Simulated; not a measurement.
# LiInC3N3: from a guess to a relaxed structure, part 2 of 4

The task: take a trial cell of LiInC3N3 to zero force and stress.

DFT PBE, scalar-relativistic, plane waves, PAW.

## (4) A loose first relaxation

The input, input.yaml:

```yaml
crystal:
  lattice:
    - [0.0, 5.2685, 5.2685]
    - [5.2685, 0.0, 5.2685]
    - [5.2685, 5.2685, 0.0]
  atoms:
    - { symbol: Li, position: [0.25, 0.25, 0.25] }
    - { symbol: Li, position: [0.75, 0.75, 0.75] }
    - { symbol: In, position: [0.0, 0.0, 0.0] }
    - { symbol: In, position: [0.5, 0.5, 0.5] }
    - { symbol: C, position: [0.81009775, 0.18990225, 0.18990225] }
    - { symbol: C, position: [0.18990225, 0.81009775, 0.18990225] }
    - { symbol: C, position: [0.18990225, 0.18990225, 0.81009775] }
    - { symbol: C, position: [0.18990225, 0.81009775, 0.81009775] }
    - { symbol: C, position: [0.81009775, 0.18990225, 0.81009775] }
    - { symbol: C, position: [0.81009775, 0.81009775, 0.18990225] }
    - { symbol: "N", position: [0.69906045, 0.30093955, 0.30093955] }
    - { symbol: "N", position: [0.30093955, 0.69906045, 0.30093955] }
    - { symbol: "N", position: [0.30093955, 0.30093955, 0.69906045] }
    - { symbol: "N", position: [0.30093955, 0.69906045, 0.69906045] }
    - { symbol: "N", position: [0.69906045, 0.30093955, 0.69906045] }
    - { symbol: "N", position: [0.69906045, 0.69906045, 0.30093955] }
basis:
  ecutwfc: 420
kpoints:
  mp_grid: { grid: [4, 4, 4] }
hamiltonian:
  xc: pbe
scf:
  occupations: { method: gaussian, width: 0.1 }
  lower_state_search: "off"
output:
  forces: true
  stress: true
  eigenvalues: true
relax:
  adjacent_minimum: "off"
  f_tol: 0.04
  max_steps: 70
  cell: { stress_tol: 0.4 }
```

Command:

```bash
$ dft run input.yaml --threads 1 --pin off --max-ram 2560MiB --backend cpu --events-out ev --progress --plain --runs-dir out
```

The log of the run:

```text
Warning: RAYON_NUM_THREADS=1 ignored (pool sized by the plan → 1); use --threads N
Engine: dft, x86_64-unknown-linux-gnu
Pseudopotentials: kind: paw
Pseudopotential: Li, paw, valence charge 3, recommended cutoff 420 eV (normal), Li.paw
Pseudopotential: In, paw, valence charge 13, recommended cutoff 420 eV (normal), In.paw
Pseudopotential: C, paw, valence charge 4, recommended cutoff 420 eV (normal), C.paw
Pseudopotential: N, paw, valence charge 5, recommended cutoff 420 eV (normal), N.paw
Functional definition: PBE
  parameter kappa = 0.804
  parameter beta = 0.06672455060314922
  exchange = pbe_x(kappa = kappa, mu = beta*pi^2/3)
  correlation = pbe_c(beta = beta)
Crystal: 16 atoms, lattice volume = 292.476 Å³
Basis set: ecut = 420 eV, 5769 PW (Γ), exchange–correlation on 100×100×100 points (8 copies of the dense FFT grid, shifted against one another)
Bands: 59, of which v1, the nominal top of the filled ones, is band 43 counted from 1 (42 counted from 0)
Symmetry: 48 space group operations
Space group: Fm-3m (ITA 225), of the structure as read, at distance tolerance 6.6e-5 Å
k-points: 8 of 64
Non-local potential: Li, projectors of the file, l = 0: 3, l = 1: 2, l = 2: 1
Non-local potential: In, projectors of the file, l = 0: 2, l = 1: 2, l = 2: 2, l = 3: 2
Non-local potential: C, projectors of the file, l = 0: 2, l = 1: 2, l = 2: 1
Non-local potential: N, projectors of the file, l = 0: 2, l = 1: 2, l = 2: 1
PAW form: soft (Blöchl's): semilocal exchange-correlation on the pseudo side does not see the compensation charge
PAW one-centre angular grid: Li, 110 points (default); XC on 64 Gauss nodes
PAW one-centre angular grid: In, 590 points (default); XC on 64 Gauss nodes
PAW one-centre angular grid: C, 110 points (default); XC on 64 Gauss nodes
PAW one-centre angular grid: N, 110 points (default); XC on 64 Gauss nodes
Initial density: superposition of atomic densities (neutral atoms: chi_scale 0, normalization atom), corrected by the library's trained network
Initial wavefunctions: pseudopotential atomic-orbital guess
Functional: x = pbe(κ = 0.804, μ = 0.2195149727645171), c = pbe(β = 0.06672455060314922)
SCF iter   1: F=—  HF=-15400.185050 eV  |F-HF|=—  |Δ(HF+E_count)|=         —  Δρ=9.99e-3  dr2=7.18e-1  ethr=1.77e-3  ⟨swp⟩=8.2  Hψ=2312  notcnv=0
preconditioner: auto → LDOS  [metal: Δε(μ)=0.014 eV  Ē_g=12.859 eV  σ=0.100 eV  W_gap=0.08  n_scr=58 (ndim 8)  ℏωp=19.7 eV  f_vac=0.264  D(μ)=13.40/eV (n_scr^D=112)  β→1.0]
SCF iter   2: F=—  HF=-15400.126416 eV  |F-HF|=—  |Δ(HF+E_count)|=   5.86e-2  Δρ=6.13e-3  dr2=3.53e-1  ethr=8.34e-4  ⟨swp⟩=2.0  Hψ=612  notcnv=0  defer=55
SCF iter   3: F=—  HF=-15400.087571 eV  |F-HF|=—  |Δ(HF+E_count)|=   3.88e-2  Δρ=3.24e-3  dr2=7.24e-2  ethr=4.11e-4  ⟨swp⟩=2.0  Hψ=492  notcnv=0  defer=55
SCF iter   4: F=—  HF=-15400.094217 eV  |F-HF|=—  |Δ(HF+E_count)|=   6.65e-3  Δρ=1.22e-3  dr2=9.34e-3  ethr=8.42e-5  ⟨swp⟩=2.0  Hψ=656  notcnv=0  defer=55
SCF iter   5: F=—  HF=-15400.095489 eV  |F-HF|=—  |Δ(HF+E_count)|=   1.27e-3  Δρ=4.68e-4  dr2=2.44e-3  ethr=1.09e-5  ⟨swp⟩=2.4  Hψ=722  notcnv=0  defer=52
SCF iter   6: F=—  HF=-15400.095815 eV  |F-HF|=—  |Δ(HF+E_count)|=   3.26e-4  Δρ=1.89e-4  dr2=3.11e-4  ethr=2.83e-6  ⟨swp⟩=2.4  Hψ=595  notcnv=0  defer=52
SCF iter   7: F=—  HF=-15400.095787 eV  |F-HF|=—  |Δ(HF+E_count)|=   2.73e-5  Δρ=9.27e-5  dr2=6.60e-5  ethr=3.62e-7  ⟨swp⟩=2.0  Hψ=693  notcnv=0  defer=52
SCF iter   8: F=—  HF=-15400.095660 eV  |F-HF|=—  |Δ(HF+E_count)|=   1.28e-4  Δρ=3.04e-5  dr2=4.20e-6  ethr=7.67e-8  ⟨swp⟩=2.0  Hψ=691  notcnv=0  defer=52
SCF iter   9: F=—  HF=-15400.095661 eV  |F-HF|=—  |Δ(HF+E_count)|=   1.21e-6  Δρ=7.10e-6  dr2=3.18e-7  ethr=4.89e-9  ⟨swp⟩=2.0  Hψ=727  notcnv=0  defer=52
SCF iter  10: F=-15400.095661 eV  HF=-15400.095661 eV  |F-HF|=5.28e-9  |Δ(HF+E_count)|=   1.66e-7  Δρ=1.66e-6  dr2=1.13e-8  ethr=1.16e-10  ⟨swp⟩=12.1  Hψ=2431  notcnv=0
SCF 1 converged in 10 iterations: F = -15400.095661 eV  dr2 = 1.13e-8
relax step   1: F+E_penalty+E_count = -15400.09566090 eV  Δ(F+E_penalty+E_count) = +0.000e0 eV  max|allowed force component| = 4.970e0 eV/Å  Δτ_max = 0.0000 Å  P = +17.765 GPa  Ω = 292.476 Å³  (10 SCF iters, dr2 threshold 1.00e-7 eV, accepted)
Crystal: 16 atoms, lattice volume = 337.368 Å³
Basis set: ecut = 420 eV, 6615 PW (Γ), exchange–correlation on 100×100×100 points (8 copies of the dense FFT grid, shifted against one another)
Initial density: handed on by an earlier stage of this run
Initial wavefunctions: those handed on with the density
SCF iter   1: F=—  HF=-15405.273613 eV  |F-HF|=—  |Δ(HF+E_count)|=         —  Δρ=2.64e-2  dr2=2.89e0  ethr=3.10e-3  ⟨swp⟩=7.6  Hψ=1985  notcnv=0
preconditioner: auto → LDOS  [metal: Δε(μ)=0.079 eV  Ē_g=12.621 eV  σ=0.100 eV  W_gap=0.38  n_scr=58 (ndim 8)  ℏωp=18.3 eV  f_vac=0.264  D(μ)=6.04/eV (n_scr^D=26)  β→1.0]
SCF iter   2: F=—  HF=-15405.617909 eV  |F-HF|=—  |Δ(HF+E_count)|=   3.44e-1  Δρ=3.58e-2  dr2=6.84e0  ethr=3.10e-3  ⟨swp⟩=3.0  Hψ=1004  notcnv=0  defer=70  recentre
SCF iter   3: F=—  HF=-15404.596376 eV  |F-HF|=—  |Δ(HF+E_count)|=    1.02e0  Δρ=7.40e-3  dr2=4.29e-1  ethr=3.10e-3  ⟨swp⟩=2.5  Hψ=955  notcnv=0  defer=55
SCF iter   4: F=—  HF=-15404.486678 eV  |F-HF|=—  |Δ(HF+E_count)|=   1.10e-1  Δρ=2.89e-3  dr2=8.80e-2  ethr=4.99e-4  ⟨swp⟩=2.5  Hψ=636  notcnv=0  defer=66
SCF iter   5: F=—  HF=-15404.483879 eV  |F-HF|=—  |Δ(HF+E_count)|=   2.80e-3  Δρ=1.16e-3  dr2=8.33e-3  ethr=1.02e-4  ⟨swp⟩=2.2  Hψ=641  notcnv=0  defer=66
SCF iter   6: F=—  HF=-15404.484716 eV  |F-HF|=—  |Δ(HF+E_count)|=   8.37e-4  Δρ=5.48e-4  dr2=2.84e-3  ethr=9.68e-6  ⟨swp⟩=2.1  Hψ=701  notcnv=0  defer=66
SCF iter   7: F=—  HF=-15404.485023 eV  |F-HF|=—  |Δ(HF+E_count)|=   3.07e-4  Δρ=1.85e-4  dr2=2.08e-4  ethr=3.30e-6  ⟨swp⟩=2.2  Hψ=627  notcnv=0  defer=66
SCF iter   8: F=—  HF=-15404.484937 eV  |F-HF|=—  |Δ(HF+E_count)|=   8.58e-5  Δρ=5.46e-5  dr2=1.23e-5  ethr=2.41e-7  ⟨swp⟩=2.1  Hψ=751  notcnv=0  defer=66
SCF iter   9: F=-15404.484953 eV  HF=-15404.484953 eV  |F-HF|=9.30e-8  |Δ(HF+E_count)|=   1.57e-5  Δρ=1.24e-5  dr2=1.06e-6  ethr=1.86e-9  ⟨swp⟩=10.9  Hψ=2711  notcnv=0
the search or the solves at the SCF's close seem to have found levels that the self-consistency loop had missed (the run counts 2). By its estimate they hold under 1e-12 electrons; where the run keeps them, the occupations were computed again with them
SCF 2 converged in 9 iterations: F = -15404.484953 eV  dr2 = 1.06e-6
relax step   2: F+E_penalty+E_count = -15404.48495310 eV  Δ(F+E_penalty+E_count) = -4.389e0 eV  max|allowed force component| = 8.123e-1 eV/Å  Δτ_max = 0.1039 Å  P = +4.850 GPa  Ω = 337.368 Å³  energy of the carried Pulay correction = -8.316e-2 eV  (9 SCF iters, dr2 threshold 1.60e-6 eV, accepted)
Crystal: 16 atoms, lattice volume = 357.981 Å³
Basis set: ecut = 420 eV, 6879 PW (Γ), exchange–correlation on 100×100×100 points (8 copies of the dense FFT grid, shifted against one another)
iter 1 solved again at ethr=2.81e-4 eV; its pass at ethr=3.10e-3 eV (dr2=2.41e-1 eV) is discarded
SCF iter   1: F=—  HF=-15404.979463 eV  |F-HF|=—  |Δ(HF+E_count)|=         —  Δρ=6.25e-3  dr2=2.41e-1  ethr=2.81e-4  ⟨swp⟩=1.5  Hψ=2033  notcnv=0
preconditioner: auto → LDOS  [metal: Δε(μ)=0.063 eV  Ē_g=11.236 eV  σ=0.100 eV  W_gap=0.34  n_scr=58 (ndim 8)  ℏωp=16.4 eV  f_vac=0.172  D(μ)=8.28/eV (n_scr^D=58)  β→1.0]
SCF iter   2: F=—  HF=-15404.922607 eV  |F-HF|=—  |Δ(HF+E_count)|=   5.69e-2  Δρ=5.76e-3  dr2=1.67e-1  ethr=2.80e-4  ⟨swp⟩=2.2  Hψ=931  notcnv=0
SCF iter   3: F=—  HF=-15404.904749 eV  |F-HF|=—  |Δ(HF+E_count)|=   1.79e-2  Δρ=1.30e-3  dr2=2.16e-2  ethr=1.95e-4  ⟨swp⟩=2.2  Hψ=797  notcnv=0  defer=64
SCF iter   4: F=—  HF=-15404.901049 eV  |F-HF|=—  |Δ(HF+E_count)|=   3.70e-3  Δρ=8.60e-4  dr2=7.47e-3  ethr=2.51e-5  ⟨swp⟩=2.2  Hψ=586  notcnv=0  defer=64
SCF iter   5: F=—  HF=-15404.900075 eV  |F-HF|=—  |Δ(HF+E_count)|=   9.75e-4  Δρ=3.53e-4  dr2=7.55e-4  ethr=8.69e-6  ⟨swp⟩=2.6  Hψ=705  notcnv=0  defer=64
SCF iter   6: F=—  HF=-15404.899992 eV  |F-HF|=—  |Δ(HF+E_count)|=   8.30e-5  Δρ=1.43e-4  dr2=1.54e-4  ethr=8.78e-7  ⟨swp⟩=2.1  Hψ=772  notcnv=0  defer=62
SCF iter   7: F=—  HF=-15404.900034 eV  |F-HF|=—  |Δ(HF+E_count)|=   4.27e-5  Δρ=5.91e-5  dr2=1.86e-5  ethr=1.79e-7  ⟨swp⟩=2.0  Hψ=691  notcnv=0  defer=62
SCF iter   8: F=-15404.900036 eV  HF=-15404.900035 eV  |F-HF|=9.32e-7  |Δ(HF+E_count)|=   6.54e-7  Δρ=1.21e-5  dr2=1.06e-6  ethr=1.86e-9  ⟨swp⟩=9.5  Hψ=2596  notcnv=0
SCF 3 converged in 8 iterations: F = -15404.900036 eV  dr2 = 1.06e-6
relax step   3: F+E_penalty+E_count = -15404.90003588 eV  Δ(F+E_penalty+E_count) = -4.151e-1 eV  max|allowed force component| = 3.631e-1 eV/Å  Δτ_max = 0.0195 Å  P = +1.210 GPa  Ω = 357.981 Å³  energy of the carried Pulay correction = -1.175e-1 eV  (8 SCF iters, dr2 threshold 1.60e-6 eV, accepted)
[... 12 lines left out ...]
relax step   4: F+E_penalty+E_count = -15404.95632043 eV  Δ(F+E_penalty+E_count) = -5.628e-2 eV  max|allowed force component| = 7.413e-2 eV/Å  Δτ_max = 0.0212 Å  P = +0.228 GPa  Ω = 365.739 Å³  energy of the carried Pulay correction = -1.299e-1 eV  (7 SCF iters, dr2 threshold 1.60e-6 eV, accepted)
[... 10 lines left out ...]
relax step   5: F+E_penalty+E_count = -15404.95740686 eV  Δ(F+E_penalty+E_count) = -1.086e-3 eV  max|allowed force component| = 3.104e-2 eV/Å  Δτ_max = 0.0064 Å  P = -0.001 GPa  Ω = 367.464 Å³  energy of the carried Pulay correction = -1.326e-1 eV  (5 SCF iters, dr2 threshold 3.43e-7 eV, accepted)
[... 13 lines left out ...]
relax step   6: F+E_penalty+E_count = -15405.33676595 eV  Δ(F+E_penalty+E_count) = -3.794e-1 eV  max|allowed force component| = 4.983e-2 eV/Å  Δτ_max = 0.0000 Å  P = +1.186 GPa  Ω = 367.464 Å³  stress off target by 1.19e0 GPa  SCF on the basis re-selected at this cell (its energy is not comparable with the rows above)  (8 SCF iters)
[... 13 lines left out ...]
relax step   7: F+E_penalty+E_count = -15405.36287087 eV  Δ(F+E_penalty+E_count) = -2.610e-2 eV  max|allowed force component| = 5.376e-3 eV/Å  Δτ_max = 0.0084 Å  P = +0.328 GPa  Ω = 375.971 Å³  energy of the carried Pulay correction = -1.462e-2 eV  (7 SCF iters, dr2 threshold 1.60e-6 eV, accepted)
Basis set: ecut = 420 eV, 7391 PW (Γ), exchange–correlation on 120×120×120 points (8 copies of the dense FFT grid, shifted against one another)
iter 1 solved again at ethr=1.64e-7 eV; its pass at ethr=3.10e-3 eV (dr2=1.41e-4 eV) is discarded
SCF iter   1: F=—  HF=-15405.377769 eV  |F-HF|=—  |Δ(HF+E_count)|=         —  Δρ=1.00e-4  dr2=5.74e-6  ethr=1.64e-7  ⟨swp⟩=3.9  Hψ=3418  notcnv=0
preconditioner: auto → LDOS  [metal: Δε(μ)=0.057 eV  Ē_g=11.307 eV  σ=0.100 eV  W_gap=0.31  n_scr=58 (ndim 8)  ℏωp=16.0 eV  f_vac=0.159  D(μ)=9.35/eV (n_scr^D=58)  β→1.0]
SCF iter   2: F=—  HF=-15405.377931 eV  |F-HF|=—  |Δ(HF+E_count)|=   1.62e-4  Δρ=1.84e-5  dr2=1.35e-6  ethr=6.67e-9  ⟨swp⟩=2.0  Hψ=804  notcnv=0
SCF iter   3: F=—  HF=-15405.377931 eV  |F-HF|=—  |Δ(HF+E_count)|=   1.08e-7  Δρ=5.39e-6  dr2=3.70e-7  ethr=1.58e-9  ⟨swp⟩=3.0  Hψ=931  notcnv=0
SCF iter   4: F=—  HF=-15405.377931 eV  |F-HF|=—  |Δ(HF+E_count)|=   8.97e-9  Δρ=3.95e-6  dr2=1.87e-7  ethr=4.30e-10  ⟨swp⟩=2.0  Hψ=687  notcnv=0
SCF iter   5: F=—  HF=-15405.377931 eV  |F-HF|=—  |Δ(HF+E_count)|=   1.07e-8  Δρ=2.80e-6  dr2=3.79e-8  ethr=2.17e-10  ⟨swp⟩=2.0  Hψ=756  notcnv=0
SCF iter   6: F=-15405.377931 eV  HF=-15405.377931 eV  |F-HF|=9.90e-10  |Δ(HF+E_count)|=   1.14e-8  Δρ=3.14e-7  dr2=7.90e-10  ethr=1.19e-11  ⟨swp⟩=4.4  Hψ=2000  notcnv=0
SCF 8 converged in 6 iterations: F = -15405.377931 eV  dr2 = 7.90e-10
relax step   8: F+E_penalty+E_count = -15405.37793136 eV  Δ(F+E_penalty+E_count) = -1.506e-2 eV  max|allowed force component| = 6.512e-3 eV/Å  Δτ_max = 0.0000 Å  P = +0.332 GPa  Ω = 375.971 Å³  stress off target by 3.32e-1 GPa  SCF on the basis re-selected at this cell (its energy is not comparable with the rows above)  (6 SCF iters)
basis re-selected at this cell: Δ(F+E_penalty+E_count) = -1.506e-2 eV, ΔP = +0.003 GPa vs the last step (what re-selecting the basis moved, of the pressure what is left beyond the Pulay correction that the steps carried, after the strain that the cell walked since its last selection, with what the two solves' SCF thresholds leave and, on support functions, any second-order correction that the steps lacked; it is no measure of the basis error at this ecutwfc). The dense FFT grid was sized anew with the basis: this SCF ran on 60×60×60 points, the steps before it on 54×54×54, so part of this shift can come from that change (see relax.cell in the input reference). This SCF's stress stands 3.32e-1 GPa from its target on what of the cell is left free (relax.cell.stress_tol is 4.00e-1 GPa) and its largest allowed force component is 6.51e-3 eV/Å (relax.f_tol is 4.00e-2 eV/Å): within both
SCF converged after 6 iterations
Free energy (F): -15405.377931 eV
Harris-Foulkes:  -15405.377931 eV  (|F-HF|=9.90e-10)
Internal energy: -15405.331168 eV  (E = F + TS)
E sigma→0 (E₀):  -15405.354550 eV
Entropy (-TS):   -0.046763 eV (-2.923 meV/atom)
Fermi energy:    3.281012 eV
--- Per-component energies (eV) ---
  E_band       = -858.685842
  E_kinetic    = 1805.814823
  E_local      = -8494.419689  (includes V_loc(G=0)·N_el)
  E_nonlocal   = 1129.713735
  E_hartree    = 3252.736938
  E_xc         = -1070.974697
  E_vxc        = -1000.888655  (∫ρ·V_xc dr)
  E_paw        = -9722.883787  (= ΣΔE_a)
  E_vpaw       = -804.382033  (= ΣTr[D̂ρ^β])
  E_aug_tail   = 0.000709  (compensation charges beyond the density's cutoff)
  E_ewald      = -2305.319200
  E_smearing   = -0.046763  (= −TS)
  E_closure    = -0.000000  (closes the sum)
  Σ components = -15405.377931   (vs F -15405.377931, Δ=0.00e0)
--- Forces (eV/Å), atoms counted from 1 ---
  atom   1  Li     0.00000000    -0.00000000    -0.00000000
  atom   2  Li    -0.00000000     0.00000000     0.00000000
  atom   3  In     0.00000000    -0.00000000    -0.00000000
  atom   4  In     0.00000000    -0.00000000    -0.00000000
  atom   5  C      0.00651237    -0.00000000     0.00000000
  atom   6  C      0.00000000     0.00651237    -0.00000000
  atom   7  C      0.00000000     0.00000000     0.00651237
  atom   8  C     -0.00651237     0.00000000    -0.00000000
  atom   9  C     -0.00000000    -0.00651237     0.00000000
  atom  10  C     -0.00000000    -0.00000000    -0.00651237
  atom  11  N     -0.00078186     0.00000000     0.00000000
  atom  12  N      0.00000000    -0.00078186    -0.00000000
  atom  13  N     -0.00000000     0.00000000    -0.00078186
  atom  14  N      0.00078186     0.00000000     0.00000000
  atom  15  N     -0.00000000     0.00078186    -0.00000000
  atom  16  N     -0.00000000     0.00000000     0.00078186
  max |Σ_I F_I| component: 1.84e-17 eV/Å
--- Stress (GPa, compression-positive) ---
        0.331571       0.000000      -0.000000
        0.000000       0.331571       0.000000
       -0.000000       0.000000       0.331571
  P = ⅓ Tr σ = 0.3316 GPa (3.316 kbar)
--- Band table (eV; the first three rows and the last of 8) ---
  k-point 0: bands = ["-46.1503", "-46.1503", "-17.3772", "-17.2540", "-17.2540", "-17.2185", "-17.2185", "-17.2185", "-13.9826", "-13.9826", "-13.7314", "-13.7314", "-13.7314", "-13.3489", "-13.3489", "-13.1562", "-13.1562", "-13.1562", "-8.9774", "-6.8705", "-6.8355", "-6.8355", "-6.8355", "-4.9382", "-4.9382", "-3.9446", "-3.9446", "-3.9446", "-3.7512", "-3.7512", "-3.7512", "-3.3352", "-3.3352", "-3.3352", "-3.2308", "-3.2308", "-3.2308", "-2.9019", "-2.9019", "-2.9019", "-1.7071", "-1.7071", "2.4595", "3.5444", "3.5444", "3.5444", "3.7336", "3.9484", "4.1653", "4.1653", "4.1653", "5.1802", "5.1802", "5.1802", "5.6138", "5.6138", "5.6138", "5.9485", "6.2724"]
  k-point 1: bands = ["-46.1503", "-46.1503", "-17.3672", "-17.2559", "-17.2559", "-17.2292", "-17.2165", "-17.2165", "-13.9796", "-13.9796", "-13.7314", "-13.7314", "-13.7314", "-13.3538", "-13.3538", "-13.1562", "-13.1562", "-13.1562", "-8.8805", "-7.5245", "-6.7296", "-6.7296", "-6.1339", "-5.3029", "-5.3029", "-4.2419", "-3.7622", "-3.7622", "-3.5944", "-3.5478", "-3.5478", "-3.3654", "-3.3456", "-3.3456", "-3.2481", "-3.2481", "-3.1910", "-2.9475", "-2.8794", "-2.8794", "-1.8393", "-1.8393", "2.7018", "3.4245", "3.6808", "3.6808", "3.7651", "3.9681", "4.2594", "4.2594", "4.4421", "5.0464", "5.0464", "5.3165", "5.3323", "5.5870", "5.6296", "5.6296", "5.7385"]
  k-point 2: bands = ["-46.1503", "-46.1503", "-17.3555", "-17.2577", "-17.2577", "-17.2418", "-17.2147", "-17.2147", "-13.9764", "-13.9764", "-13.7313", "-13.7313", "-13.7313", "-13.3588", "-13.3588", "-13.1562", "-13.1562", "-13.1562", "-8.7460", "-7.8608", "-6.5852", "-6.5852", "-5.7286", "-5.6175", "-5.6175", "-4.5197", "-3.6487", "-3.6487", "-3.4917", "-3.4826", "-3.4826", "-3.4198", "-3.3213", "-3.3213", "-3.2180", "-3.2180", "-3.1237", "-3.0206", "-2.7587", "-2.7587", "-2.0333", "-2.0333", "3.1690", "3.2669", "3.5603", "3.8818", "3.8818", "4.1012", "4.2996", "4.2996", "4.8533", "4.8556", "5.0373", "5.0373", "5.2676", "5.2676", "5.4310", "5.5450", "5.7382"]
  k-point 7: bands = ["-46.1503", "-46.1503", "-17.3525", "-17.2737", "-17.2562", "-17.2206", "-17.2192", "-17.2192", "-13.9817", "-13.9785", "-13.7313", "-13.7313", "-13.7313", "-13.3574", "-13.3555", "-13.1562", "-13.1562", "-13.1562", "-8.6981", "-7.6882", "-6.7960", "-6.7960", "-6.3351", "-5.4682", "-4.3149", "-4.3149", "-4.2930", "-3.7759", "-3.5847", "-3.5847", "-3.4466", "-3.3364", "-3.3139", "-3.3139", "-3.2173", "-3.1063", "-3.1063", "-3.0402", "-2.8897", "-2.8897", "-2.0642", "-1.9107", "3.3506", "3.3506", "3.9929", "3.9929", "4.0168", "4.1875", "4.2657", "4.3617", "4.3617", "4.6768", "4.8200", "4.8200", "4.8964", "5.0933", "5.2060", "5.5941", "5.7230"]
--- Relaxed structure (6 steps of the walk, 6 accepted, 2 SCFs on fresh bases) ---
  F+E_penalty+E_count = -15405.37793136 eV   max|allowed force component| = 6.512e-3 eV/Å   (the final SCF, on the basis selected at the relaxed cell)
  cell:  # Å, volume = 375.9705 Å³
    - [5.738662752048658e-33, 5.7285046374776, 5.7285046374776]
    - [5.7285046374776, 5.445678860157163e-34, 5.7285046374776]
    - [5.7285046374776, 5.7285046374776, -1.0541050893052753e-33]
  atoms:
    - { symbol: Li, position: [0.25, 0.25, 0.25] }
    - { symbol: Li, position: [0.75, 0.75, 0.75] }
    - { symbol: In, position: [-5.472715483446245e-19, -1.2411681413690822e-19, 1.7427801363266058e-19] }
    - { symbol: In, position: [0.5, 0.5, 0.5] }
    - { symbol: C, position: [0.7949768508916533, 0.20502314910834657, 0.20502314910834663] }
    - { symbol: C, position: [0.20502314910834657, 0.7949768508916533, 0.20502314910834663] }
    - { symbol: C, position: [0.20502314910834657, 0.20502314910834657, 0.7949768508916533] }
    - { symbol: C, position: [0.2050231491083463, 0.7949768508916535, 0.7949768508916534] }
    - { symbol: C, position: [0.7949768508916535, 0.2050231491083463, 0.7949768508916534] }
    - { symbol: C, position: [0.7949768508916535, 0.7949768508916535, 0.2050231491083463] }
    - { symbol: N, position: [0.6931574600894994, 0.3068425399105006, 0.3068425399105006] }
    - { symbol: N, position: [0.3068425399105006, 0.6931574600894994, 0.3068425399105006] }
    - { symbol: N, position: [0.3068425399105006, 0.3068425399105006, 0.6931574600894994] }
    - { symbol: N, position: [0.3068425399105005, 0.6931574600894995, 0.6931574600894996] }
    - { symbol: N, position: [0.6931574600894995, 0.3068425399105005, 0.6931574600894996] }
    - { symbol: N, position: [0.6931574600894995, 0.6931574600894995, 0.3068425399105005] }
```

Run time: 50 s. Hardware: 1 thread of Intel Xeon 6975P-C (Granite Rapids), shared host; peak memory 0.71 GiB.

Relaxation path:

| step | energy from step 1 (eV/cell) | largest force component (eV/Å) | pressure (GPa) | volume (Å³) |
| --- | --- | --- | --- | --- |
| 1 | 0.0000 | 4.9699 | 17.77 | 292.48 |
| 2 | -4.3893 | 0.8123 | 4.85 | 337.37 |
| 3 | -4.8044 | 0.3631 | 1.21 | 357.98 |
| 4 | -4.8607 | 0.0741 | 0.23 | 365.74 |
| 5 | -4.8617 | 0.0310 | 0.00 | 367.46 |
| 6 | -5.2411 | 0.0498 | 1.19 | 367.46 |
| 7 | -5.2672 | 0.0054 | 0.33 | 375.97 |
| 8 | -5.2823 | 0.0065 | 0.33 | 375.97 |

Step 1 is the start. Steps 6, 8 each repeat the geometry before them on a plane-wave basis chosen anew, so the energy can jump there without any move.

|  | before | after | change |
| --- | --- | --- | --- |
| a (Å) | 7.451 | 8.101 | +8.7 % |
| b (Å) | 7.451 | 8.101 | +8.7 % |
| c (Å) | 7.451 | 8.101 | +8.7 % |
| volume (Å³/atom) | 18.28 | 23.50 | +28.5 % |
| shortest distance (Å) | 1.170 | 1.167 | -0.3 % |
| space group (0.01 Å) | Fm-3m | Fm-3m | same |

Forces and stress were held to the start's 48 operations: a distortion of lower symmetry was not tested.

(Continued in part 3 of 4.)
